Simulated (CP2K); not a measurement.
**BaF (SMILES [F][Ba]): U-revPBE-D3(BJ)/TZV2P-MOLOPT-PBE-GTH (core potential)**

Aim: the energy change on altering one bond length of BaF at U-revPBE-D3(BJ)/TZV2P-MOLOPT-PBE-GTH (core potential), from 2 runs. 

The calculation is run with CP2K 2026.2.

1 further run of the same task is left out (set aside as unsound or not needed).

## Step 1: The structure to begin with

BaF: 2 atoms, total charge 0, spin state doublet. As SMILES, `[F][Ba]`. The shape is that of a PBE0-D4/def2-TZVP optimisation.

Bond lengths: F1–Ba2 2.149 Å.

## Step 2: A single-point energy at U-revPBE-D3(BJ)/TZV2P-MOLOPT-PBE-GTH (core potential)

molecule.xyz reads:

```xyz
2

F      0.000000     0.000000    -0.084190
Ba     0.000000     0.000000     2.064510
```

molecule.inp reads:

```
&GLOBAL
    PROJECT molecule
    RUN_TYPE ENERGY
    PRINT_LEVEL MEDIUM
&END

&FORCE_EVAL
    METHOD Quickstep
    &DFT
        BASIS_SET_FILE_NAME BASIS_MOLOPT_UZH
        POTENTIAL_FILE_NAME POTENTIAL_UZH
        MULTIPLICITY 2
        UNRESTRICTED_KOHN_SHAM T
        &QS
            METHOD GPW
            EPS_DEFAULT 1.0E-10
        &END
        &MGRID
            CUTOFF 400
            REL_CUTOFF 50
            NGRIDS 4
        &END
        # no periodic images
        &POISSON
            PERIODIC NONE
            POISSON_SOLVER MULTIPOLE
        &END
        &SCF
            SCF_GUESS ATOMIC
            EPS_SCF 1.0E-06
            MAX_SCF 40
            &OT
                MINIMIZER DIIS
                PRECONDITIONER FULL_ALL
            &END
            &OUTER_SCF
                EPS_SCF 1.0E-06
                MAX_SCF 5
            &END
        &END
        &XC
            &XC_FUNCTIONAL
                &PBE
                    PARAMETRIZATION REVPBE
                &END
            &END
            &VDW_POTENTIAL
                POTENTIAL_TYPE PAIR_POTENTIAL
                &PAIR_POTENTIAL
                    TYPE DFTD3(BJ)
                    PARAMETER_FILE_NAME dftd3.dat
                    REFERENCE_FUNCTIONAL revPBE
                    R_CUTOFF 15
                &END
            &END
        &END
        &PRINT
            &MOMENTS
                PERIODIC F
                REFERENCE COM
                MAX_MOMENT 1
            &END
            &MO_CUBES
                NLUMO 5
                NHOMO -1
                WRITE_CUBE F
            &END
            &HIRSHFELD OFF
            &END
        &END
    &END
    &SUBSYS
        &CELL
            ABC 9.4 9.4 11.5
            PERIODIC NONE
        &END
        &TOPOLOGY
            COORD_FILE_NAME molecule.xyz
            COORD_FILE_FORMAT XYZ
            &CENTER_COORDINATES
            &END
        &END
        &KIND F
            BASIS_SET TZV2P-MOLOPT-PBE-GTH-q7
            POTENTIAL GTH-PBE-q7
        &END
        &KIND Ba
            BASIS_SET TZV2P-MOLOPT-PBE-GTH-q10
            POTENTIAL GTH-PBE-q10
        &END
    &END
&END
```

The run is started by

```console
$ OMP_NUM_THREADS=1 cp2k.psmp -i molecule.inp -o molecule.out
```

The log of the run:

```text
CP2K| version string:                                       CP2K version 2026.2
[...]
 GLOBAL| Method name                                                        CP2K
[...]
 GLOBAL| Run type                                                         ENERGY
[...]
 DFT| Spin unrestricted (spin-polarized) Kohn-Sham calculation               UKS
 DFT| Multiplicity                                                             2
[...]
 DFT| Charge                                                                   0
[...]
 FUNCTIONAL| PBE:
[...]
 QS| Method:                                                                 GPW
[...]
 QS| Density cutoff [a.u.]:                                                200.0
[...]
 QS| Relative density cutoff [a.u.]:                                        25.0
[...]
                             - Atoms:                                          2
[...]
                             - Spherical basis functions:                     71
[...]
 Number of electrons:                                                          9
[...]
     1 OT DIIS     0.15E+00    2.1     0.04861656       -49.3383438243 -4.93E+01
[...]
    18 OT DIIS     0.15E+00    2.3     0.00000080       -49.7618867694 -7.36E-10
  *** SCF run converged in    18 steps ***
[...]
  Overlap energy of the core charge distribution:               0.00000000004994
  Self energy of the core charge distribution:               -116.55602335892020
  Core Hamiltonian energy:                                     28.33636738342402
  Hartree energy:                                              46.86679406067503
  Exchange-correlation energy:                                 -8.40765174665737
  Dispersion energy:                                           -0.00137310792479
  Total energy:                                               -49.76188676935337
[...]
                     Mulliken Population Analysis
 #  Atom  Element  Kind  Atomic population (alpha,beta) Net charge  Spin moment
       1     F        1         3.771152     3.772514    -0.543666    -0.001362
       2     Ba       2         5.228848     4.227486     0.543666     1.001362
 # Total charge and spin        9.000000     8.000000    -0.000000     1.000000
[...]
  Dipole moment [Debye]
    X= -0.1861825E-04 Y=  0.9655862E-05 Z=  0.3202627E+01  Total=      3.2026274
[...]
 HOMO - LUMO gap [eV] :    5.411892
 ENERGY| Total FORCE_EVAL ( QS ) energy [hartree]            -49.761886769353374
[...]
```

It took 48 s on 1 thread of Arm Neoverse V1, shared host; peak memory 1.1 GiB.

## Step 3: The distorted shape

molecule.xyz reads:

```xyz
2

F      0.000000     0.000000    -0.728790
Ba     0.000000     0.000000     2.064510
```

mol.inp reads:

```
&GLOBAL
   PROJECT mol
   RUN_TYPE ENERGY
   PRINT_LEVEL MEDIUM
&END GLOBAL

&FORCE_EVAL
   METHOD QUICKSTEP
   &DFT
      BASIS_SET_FILE_NAME BASIS_MOLOPT_UZH
      POTENTIAL_FILE_NAME POTENTIAL_UZH
      CHARGE 0
      MULTIPLICITY 2
      SPIN_POLARIZED T
      &QS
         METHOD GPW
         EPS_DEFAULT 1.0E-10
      &END QS
      # real-space grids
      &MGRID
         CUTOFF 400
         REL_CUTOFF 50
         NGRIDS 4
      &END MGRID
      # cluster boundary conditions
      &POISSON
         PERIODIC NONE
         POISSON_SOLVER MULTIPOLE
      &END POISSON
      # self-consistent field
      &SCF
         SCF_GUESS ATOMIC
         EPS_SCF 1.0E-06
         MAX_SCF 50
         &OT ON
            MINIMIZER DIIS
            PRECONDITIONER FULL_ALL
         &END OT
         &OUTER_SCF
            EPS_SCF 1.0E-06
            MAX_SCF 10
         &END OUTER_SCF
      &END SCF
      &XC
         &XC_FUNCTIONAL
            &PBE
               PARAMETRIZATION REVPBE
            &END PBE
         &END XC_FUNCTIONAL
         &VDW_POTENTIAL
            POTENTIAL_TYPE PAIR_POTENTIAL
            &PAIR_POTENTIAL
               TYPE DFTD3(BJ)
               PARAMETER_FILE_NAME dftd3.dat
               REFERENCE_FUNCTIONAL revPBE
               R_CUTOFF 15
            &END PAIR_POTENTIAL
         &END VDW_POTENTIAL
      &END XC
      &PRINT
         &MOMENTS
            PERIODIC F
            REFERENCE COM
            MAX_MOMENT 1
         &END MOMENTS
         &MO_CUBES
            NLUMO 1
            NHOMO -1
            WRITE_CUBE F
         &END MO_CUBES
         &HIRSHFELD OFF
         &END HIRSHFELD
      &END PRINT
   &END DFT
   &SUBSYS
      # box in angstrom
      &CELL
         ABC [angstrom] 9.4 9.4 12.2
         PERIODIC NONE
      &END CELL
      &TOPOLOGY
         COORD_FILE_NAME molecule.xyz
         COORD_FILE_FORMAT XYZ
         &CENTER_COORDINATES
         &END CENTER_COORDINATES
      &END TOPOLOGY
      &KIND F
         BASIS_SET TZV2P-MOLOPT-PBE-GTH-q7
         POTENTIAL GTH-PBE-q7
      &END KIND
      &KIND Ba
         BASIS_SET TZV2P-MOLOPT-PBE-GTH-q10
         POTENTIAL GTH-PBE-q10
      &END KIND
   &END SUBSYS
&END FORCE_EVAL
```

The run is started by

```console
$ OMP_NUM_THREADS=1 cp2k.psmp -i mol.inp -o mol.out
```

The log of the run:

```text
CP2K| version string:                                       CP2K version 2026.2
[...]
 GLOBAL| Method name                                                        CP2K
[...]
 GLOBAL| Run type                                                         ENERGY
[...]
 DFT| Spin unrestricted (spin-polarized) Kohn-Sham calculation               UKS
 DFT| Multiplicity                                                             2
[...]
 DFT| Charge                                                                   0
[...]
 FUNCTIONAL| PBE:
[...]
 QS| Method:                                                                 GPW
[...]
 QS| Density cutoff [a.u.]:                                                200.0
[...]
 QS| Relative density cutoff [a.u.]:                                        25.0
[...]
                             - Atoms:                                          2
[...]
                             - Spherical basis functions:                     71
[...]
 Number of electrons:                                                          9
[...]
     1 OT DIIS     0.15E+00    2.5     0.06433435       -49.2086801810 -4.92E+01
[...]
    24 OT DIIS     0.15E+00    2.8     0.00000081       -49.7220640208 -8.05E-10
  *** SCF run converged in    24 steps ***
[...]
  Overlap energy of the core charge distribution:               0.00000000000000
  Self energy of the core charge distribution:               -116.55602335892020
  Core Hamiltonian energy:                                     28.00545907714412
  Hartree energy:                                              47.15351975157905
  Exchange-correlation energy:                                 -8.32367708637683
  Dispersion energy:                                           -0.00134240426527
  Total energy:                                               -49.72206402083912
[...]
                     Mulliken Population Analysis
 #  Atom  Element  Kind  Atomic population (alpha,beta) Net charge  Spin moment
       1     F        1         3.842601     3.843435    -0.686037    -0.000834
       2     Ba       2         5.157399     4.156565     0.686037     1.000834
 # Total charge and spin        9.000000     8.000000    -0.000000     1.000000
[...]
  Dipole moment [Debye]
    X=  0.1483207E-03 Y= -0.1297059E-03 Z=  0.7086019E+01  Total=      7.0860192
[...]
 WARNING : did not converge in ot_eigensolver
 number of iterations          299  exceeded maximum
 current gradient / target gradient   4.0639879442882635E-005  /    1.0000000000000001E-005
[...]
 HOMO - LUMO gap [eV] :    2.696567
 ENERGY| Total FORCE_EVAL ( QS ) energy [hartree]            -49.722064020839120
[...]
```

It took 68 s on 1 thread of Arm Neoverse V1, shared host; peak memory 1.1 GiB.

## Step 4: What came out

At U-revPBE-D3(BJ)/TZV2P-MOLOPT-PBE-GTH (core potential):

| quantity | value |
| --- | --- |
| first shape: total energy | -49.76189 Eh |
| first shape: dipole moment | 3.20 D |
| first shape: HOMO energy (highest over α and β) | -2.66 eV |
| first shape: LUMO energy (lowest over α and β) | -1.96 eV |
| first shape: dispersion energy | -3.61 kJ/mol |
| first shape: ⟨S²⟩ | 0.750 |
| distorted shape: total energy | -49.72206 Eh |
| distorted shape: dipole moment | 7.09 D |
| distorted shape: HOMO energy (highest over α and β) | -3.22 eV |
| distorted shape: LUMO energy (lowest over α and β) | -2.49 eV |
| distorted shape: dispersion energy | -3.52 kJ/mol |
| distorted shape: ⟨S²⟩ | 0.750 |
| energy change with the F1–Ba2 bond stretched from 2.149 to 2.793 Å | 1.084 eV |

**Reading.** With the F1–Ba2 bond stretched from 2.149 to 2.793 Å the energy rises by 1.08 eV (25 kcal/mol). The first shape isn't relaxed at this level, so the change isn't measured from a minimum.
